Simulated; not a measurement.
# H10O3Si4: molecular dynamics

Purpose: to follow the molecule's vibrations and see whether its bonds hold. The start is relaxed first. Runs: 150 steps of 0.5 fs at constant energy, with velocities drawn for 700 K; 40 steps of 3 fs under a Langevin thermostat at 1500 K. SMILES of the start: [SiH3]O[SiH](O[SiH3])O[SiH3].

Program: an electronic-structure code. Level of theory: RKS PBE0-D4/STO-3G. These are calculated values, not measurements.

1 further run of the same task is left out (it didn't finish).

## (1) The starting structure

Bond lengths (14 of 16 bonds, heavy atoms first): Si1–O3 1.680 Å, O3–Si4 1.680 Å, Si1–O8 1.679 Å, O8–Si9 1.680 Å, Si1–O13 1.679 Å, O13–Si14 1.680 Å, Si1–H2 1.460 Å, Si4–H5 1.460 Å, Si4–H6 1.460 Å, Si4–H7 1.460 Å, Si9–H10 1.460 Å, Si9–H11 1.460 Å, Si9–H12 1.460 Å, Si14–H15 1.460 Å. Angles (14 of 27 angles, heavy atoms first): O3–Si1–O8 109.5°, O3–Si1–O13 109.5°, O8–Si1–O13 109.5°, Si1–O3–Si4 125.0°, Si1–O8–Si9 125.0°, Si1–O13–Si14 125.0°, H2–Si1–O3 109.4°, H2–Si1–O8 109.5°, H2–Si1–O13 109.5°, O3–Si4–H5 109.5°, O3–Si4–H6 109.5°, O3–Si4–H7 109.5°, O8–Si9–H10 109.5°, O8–Si9–H11 109.5°.

Structure file:

```xyz
17

Si    0.0000    0.0000    0.0000
H     0.0000    0.0000    1.4600
O     1.5842    0.0000   -0.5594
Si    2.4906   -1.3762   -0.8866
H     1.6598   -2.3521   -1.5857
H     3.6318   -1.0202   -1.7249
H     2.9691   -1.9538    0.3660
O    -0.7913    1.3709   -0.5594
Si   -2.4002    1.4263   -1.0396
H    -3.2124    0.6421   -0.1138
H    -2.8620    2.8114   -1.0378
H    -2.5267    0.8736   -2.3850
O    -0.7913   -1.3709   -0.5594
Si   -1.6730   -2.4329    0.3983
H    -1.2634   -2.2870    1.7920
H    -3.0964   -2.1323    0.2761
H    -1.4264   -3.8036   -0.0398
```

## (2) Relaxing the start

File input.yaml:

```yaml
crystal:
  periodic: [false, false, false]
  atoms:
    - { symbol: Si, position_ang: [0.0, 0.0, 0.0] }
    - { symbol: H, position_ang: [0.0, 0.0, 1.46] }
    - { symbol: O, position_ang: [1.5842, 0.0, -0.5594] }
    - { symbol: Si, position_ang: [2.4906, -1.3762, -0.8866] }
    - { symbol: H, position_ang: [1.6598, -2.3521, -1.5857] }
    - { symbol: H, position_ang: [3.6318, -1.0202, -1.7249] }
    - { symbol: H, position_ang: [2.9691, -1.9538, 0.366] }
    - { symbol: O, position_ang: [-0.7913, 1.3709, -0.5594] }
    - { symbol: Si, position_ang: [-2.4002, 1.4263, -1.0396] }
    - { symbol: H, position_ang: [-3.2124, 0.6421, -0.1138] }
    - { symbol: H, position_ang: [-2.862, 2.8114, -1.0378] }
    - { symbol: H, position_ang: [-2.5267, 0.8736, -2.385] }
    - { symbol: O, position_ang: [-0.7913, -1.3709, -0.5594] }
    - { symbol: Si, position_ang: [-1.673, -2.4329, 0.3983] }
    - { symbol: H, position_ang: [-1.2634, -2.287, 1.792] }
    - { symbol: H, position_ang: [-3.0964, -2.1323, 0.2761] }
    - { symbol: H, position_ang: [-1.4264, -3.8036, -0.0398] }
basis:
  gaussian: { orbitals: STO-3G }
hamiltonian:
  xc: pbe0
  dispersion: d4
relax:
  f_tol: 0.02
  max_steps: 40
output:
  orbitals: {}
```

On the command line:

```sh
$ dft run input.yaml --threads 1 --pin off --max-ram 2048MiB --backend cpu --events-out ev --progress --plain --runs-dir out
```

Standard output, cut to the lines that bear on the results:

```text
Warning: RAYON_NUM_THREADS=1 ignored (pool sized by the plan → 1); use --threads N
[...]
Functional definition: PBE0
[...]
822 factors; integrals over basis functions are off by at most 8.5e-6 eV
[...]
mean field -37347.91559407 eV, -1372.5105827556 hartree, gradient 2.8e-5 eV, S^2 0.000000; 0 other end points of the search recorded, 0 dependent functions left out
[...]
reference -37347.91561634 eV, -1372.5105835742 hartree; 45, 45 occupied and 16, 16 virtual orbitals, 822 factors
relax step   1: F+E_penalty+E_count = -37348.35362269 eV  Δ(F+E_penalty+E_count) = +0.000e0 eV  max|allowed force component| = 8.021e-1 eV/Å  Δτ_max = 0.0000 Å  (23 SCF iters, accepted)
[...]
relax step   6: F+E_penalty+E_count = -37348.57985767 eV  Δ(F+E_penalty+E_count) = -2.903e-2 eV  max|allowed force component| = 3.348e-1 eV/Å  Δτ_max = 0.2000 Å  (26 SCF iters, accepted)
[...]
relax step  11: F+E_penalty+E_count = -37348.63217317 eV  Δ(F+E_penalty+E_count) = -4.591e-3 eV  max|allowed force component| = 3.922e-1 eV/Å  Δτ_max = 0.1998 Å  (26 SCF iters, accepted)
[...]
relax step  16: F+E_penalty+E_count = -37348.67885783 eV  Δ(F+E_penalty+E_count) = -7.710e-3 eV  max|allowed force component| = 2.810e-2 eV/Å  Δτ_max = 0.1268 Å  (26 SCF iters, accepted)
[...]
relax step  19: F+E_penalty+E_count = -37348.69867892 eV  Δ(F+E_penalty+E_count) = -8.269e-3 eV  max|allowed force component| = 1.681e-1 eV/Å  Δτ_max = 0.1628 Å  (26 SCF iters, accepted)
relax step  20: F+E_penalty+E_count = -37348.70447382 eV  Δ(F+E_penalty+E_count) = -5.795e-3 eV  max|allowed force component| = 2.084e-1 eV/Å  Δτ_max = 0.1359 Å  (26 SCF iters, accepted)
```

## (3) The log goes on: start relaxed

Output, continued, cut to the lines that bear on the results:

```text
relax step  21: F+E_penalty+E_count = -37348.70857148 eV  Δ(F+E_penalty+E_count) = -4.098e-3 eV  max|allowed force component| = 2.353e-1 eV/Å  Δτ_max = 0.1170 Å  (26 SCF iters, accepted)
[...]
relax step  24: F+E_penalty+E_count = -37348.71752098 eV  Δ(F+E_penalty+E_count) = -2.302e-3 eV  max|allowed force component| = 3.455e-2 eV/Å  Δτ_max = 0.0840 Å  (26 SCF iters, accepted)
[...]
relax step  27: F+E_penalty+E_count = -37348.71988167 eV  Δ(F+E_penalty+E_count) = -7.822e-4 eV  max|allowed force component| = 4.243e-2 eV/Å  Δτ_max = 0.0716 Å  (22 SCF iters, accepted)
[...]
relax step  30: F+E_penalty+E_count = -37348.72117766 eV  Δ(F+E_penalty+E_count) = -4.208e-4 eV  max|allowed force component| = 2.350e-2 eV/Å  Δτ_max = 0.0399 Å  (23 SCF iters, accepted)
[...]
Atom 7 at    -1.272927     0.925548     0.257278 Å, force     0.001433    -0.005079    -0.008322 eV/Å
Atom 8 at    -1.695444     1.151571    -1.369848 Å, force    -0.000482     0.005356    -0.002181 eV/Å
Atom 9 at    -2.055356    -0.095957    -2.015119 Å, force     0.003304     0.011839     0.004427 eV/Å
Atom 10 at    -2.839076     2.032909    -1.376841 Å, force     0.005182    -0.008222    -0.000921 eV/Å
Atom 11 at    -0.626309     1.758147    -2.136922 Å, force    -0.007698    -0.007910     0.005674 eV/Å
Atom 12 at    -0.422724    -1.723355     0.221359 Å, force     0.001096     0.005949    -0.001233 eV/Å
Atom 13 at    -1.732110    -2.491302     0.967447 Å, force    -0.007688    -0.003147     0.004036 eV/Å
Atom 14 at    -1.619898    -2.458364     2.412269 Å, force    -0.000965     0.000295    -0.006933 eV/Å
Atom 15 at    -2.993240    -1.877680     0.602328 Å, force     0.005952    -0.002271     0.002133 eV/Å
Atom 16 at    -1.725848    -3.862853     0.516363 Å, force     0.000021     0.002863     0.002112 eV/Å
Dipole moment:    -0.124767    -0.147028     0.025532 e Å
```

Wall time 3 min (1 thread of Arm Neoverse V2, shared host); peak memory 0.18 GiB.

Relaxation path, one in 2:

```csv
step,energy from step 1 (eV),largest force component (eV/Å)
1,0.0000,0.8021
3,-0.1524,0.1512
5,-0.1972,0.3511
7,-0.2381,0.2849
9,-0.2510,0.1138
11,-0.2785,0.3922
13,-0.3086,0.0499
15,-0.3175,0.1258
17,-0.3316,0.1972
19,-0.3451,0.1681
21,-0.3549,0.2353
23,-0.3616,0.1523
25,-0.3649,0.0441
27,-0.3663,0.0424
29,-0.3671,0.0512
31,-0.3677,0.0189
33,-0.3680,0.0189
34,-0.3680,0.0118
```

Step 1 is the start.

After: Bond lengths (14 of 16 bonds, heavy atoms first): Si1–O3 1.675 Å, O3–Si4 1.697 Å, Si1–O8 1.675 Å, O8–Si9 1.696 Å, Si1–O13 1.680 Å, O13–Si14 1.691 Å, Si1–H2 1.449 Å, Si4–H5 1.449 Å, Si4–H6 1.445 Å, Si4–H7 1.448 Å, Si9–H10 1.450 Å, Si9–H11 1.444 Å, Si9–H12 1.449 Å, Si14–H15 1.450 Å. Angles (14 of 27 angles, heavy atoms first): O3–Si1–O8 111.7°, O3–Si1–O13 103.1°, O8–Si1–O13 112.0°, Si1–O3–Si4 117.5°, Si1–O8–Si9 118.8°, Si1–O13–Si14 120.0°, H2–Si1–O3 111.4°, H2–Si1–O8 105.0°, H2–Si1–O13 113.8°, O3–Si4–H5 113.0°, O3–Si4–H6 105.1°, O3–Si4–H7 113.1°, O8–Si9–H10 112.0°, O8–Si9–H11 106.5°.

## (4) Run 1

150 steps of 0.5 fs at constant energy, with velocities drawn for 700 K, from the relaxed start.

File input.yaml:

```yaml
crystal:
  periodic: [false, false, false]
  atoms:
    - { symbol: Si, position_ang: [-0.035255, -0.140613, 0.629185] }
    - { symbol: H, position_ang: [0.215594, 0.055487, 2.043054] }
    - { symbol: O, position_ang: [1.337437, 0.161157, -0.281452] }
    - { symbol: Si, position_ang: [1.807799, -1.019749, -1.405009] }
    - { symbol: H, position_ang: [0.779653, -1.313214, -2.38236] }
    - { symbol: H, position_ang: [2.940011, -0.449137, -2.097251] }
    - { symbol: H, position_ang: [2.230093, -2.257295, -0.783482] }
    - { symbol: O, position_ang: [-1.272927, 0.925548, 0.257278] }
    - { symbol: Si, position_ang: [-1.695444, 1.151571, -1.369848] }
    - { symbol: H, position_ang: [-2.055356, -0.095957, -2.015119] }
    - { symbol: H, position_ang: [-2.839076, 2.032909, -1.376841] }
    - { symbol: H, position_ang: [-0.626309, 1.758147, -2.136922] }
    - { symbol: O, position_ang: [-0.422724, -1.723355, 0.221359] }
    - { symbol: Si, position_ang: [-1.73211, -2.491302, 0.967447] }
    - { symbol: H, position_ang: [-1.619898, -2.458364, 2.412269] }
    - { symbol: H, position_ang: [-2.99324, -1.87768, 0.602328] }
    - { symbol: H, position_ang: [-1.725848, -3.862853, 0.516363] }
basis:
  gaussian: { orbitals: STO-3G }
hamiltonian:
  xc: pbe0
  dispersion: d4
md:
  timestep: 0.5
  n_steps: 150
  ensemble: nve
  temperature: 700.0
  initial_velocities: maxwell_boltzmann
  seed: 869722
```

On the command line:

```sh
$ dft run input.yaml --threads 1 --pin off --max-ram 2048MiB --backend cpu --events-out ev --progress --plain --runs-dir out
```

Standard output, cut to the lines that bear on the results:

```text
Warning: RAYON_NUM_THREADS=1 ignored (pool sized by the plan → 1); use --threads N
[...]
[... 1 set-up line as earlier in the session ...]
[...]
833 factors; integrals over basis functions are off by at most 1.2e-5 eV
[...]
mean field -37348.25360097 eV, -1372.5230042803 hartree, gradient 2.3e-5 eV, S^2 0.000000; 0 other end points of the search recorded, 0 dependent functions left out
[...]
reference -37348.25362243 eV, -1372.5230050687 hartree; 45, 45 occupied and 16, 16 virtual orbitals, 833 factors
md step     0: t =     0.00 fs  T =   700.0 K  F+E_penalty+E_count = -37348.72170035 eV  E_kin = 1.357230 eV  conserved = -37347.36447036 eV  (23 SCF iters)
[...]
md step    18: t =     9.00 fs  T =   160.5 K  F+E_penalty+E_count = -37347.66984688 eV  E_kin = 0.311146 eV  conserved = -37347.35870082 eV  (22 SCF iters, 3 dispersion substeps)
[...]
md step    36: t =    18.00 fs  T =   489.3 K  F+E_penalty+E_count = -37348.31200119 eV  E_kin = 0.948636 eV  conserved = -37347.36336546 eV  (24 SCF iters, 3 dispersion substeps)
[...]
md step    54: t =    27.00 fs  T =   418.1 K  F+E_penalty+E_count = -37348.17086459 eV  E_kin = 0.810717 eV  conserved = -37347.36014754 eV  (24 SCF iters, 3 dispersion substeps)
[...]
md step    72: t =    36.00 fs  T =   246.7 K  F+E_penalty+E_count = -37347.83954153 eV  E_kin = 0.478251 eV  conserved = -37347.36129028 eV  (28 SCF iters, 3 dispersion substeps)
md step    73: t =    36.50 fs  T =   261.8 K  F+E_penalty+E_count = -37347.86964790 eV  E_kin = 0.507575 eV  conserved = -37347.36207329 eV  (28 SCF iters, 3 dispersion substeps)
md step    74: t =    37.00 fs  T =   270.3 K  F+E_penalty+E_count = -37347.88670533 eV  E_kin = 0.524083 eV  conserved = -37347.36262194 eV  (28 SCF iters, 3 dispersion substeps)
```

## (5) More of the same log: dynamics from the start

The log, continued, cut to the lines that bear on the results:

```text
md step    75: t =    37.50 fs  T =   268.2 K  F+E_penalty+E_count = -37347.88277620 eV  E_kin = 0.520030 eV  conserved = -37347.36274607 eV  (26 SCF iters, 3 dispersion substeps)
[...]
md step    94: t =    47.00 fs  T =   391.5 K  F+E_penalty+E_count = -37348.11914781 eV  E_kin = 0.758990 eV  conserved = -37347.36015817 eV  (24 SCF iters, 3 dispersion substeps)
[...]
md step   113: t =    56.50 fs  T =   363.5 K  F+E_penalty+E_count = -37348.06675349 eV  E_kin = 0.704745 eV  conserved = -37347.36200799 eV  (25 SCF iters, 3 dispersion substeps)
[...]
md step   132: t =    66.00 fs  T =   265.0 K  F+E_penalty+E_count = -37347.87405730 eV  E_kin = 0.513720 eV  conserved = -37347.36033687 eV  (24 SCF iters, 3 dispersion substeps)
[...]
Atom 7 at    -1.192260     0.824665     0.175087 Å, force    -1.617337     1.575254     0.196445 eV/Å
Atom 8 at    -1.703207     1.271569    -1.350333 Å, force     1.153852    -0.504556    -0.785888 eV/Å
Atom 9 at    -1.179331     0.334267    -2.334174 Å, force    -0.165989     0.064960     0.056145 eV/Å
Atom 10 at    -3.113061     1.281955    -1.476806 Å, force    -0.849956    -0.033498     0.224321 eV/Å
Atom 11 at    -1.218978     2.562682    -1.765257 Å, force     0.084570     0.255665     0.246660 eV/Å
Atom 12 at    -0.701329    -1.788089     0.163937 Å, force    -0.537349    -1.396776    -0.935485 eV/Å
Atom 13 at    -1.815841    -2.482259     1.209977 Å, force    -0.154746     0.508921     1.533508 eV/Å
Atom 14 at    -1.242850    -2.471262     2.571090 Å, force    -0.285367    -0.037675    -0.571675 eV/Å
Atom 15 at    -3.124059    -1.811025     1.329750 Å, force     0.629532    -0.109851    -0.347869 eV/Å
Atom 16 at    -2.057790    -3.841051     0.855404 Å, force     0.016025    -0.434069    -0.382741 eV/Å
Dipole moment:    -0.068434    -0.090277    -0.103956 e Å
```

It took 13 min on 1 thread of Arm Neoverse V2, shared host; peak memory 0.18 GiB.

(Part 1 of 2 ends here.)
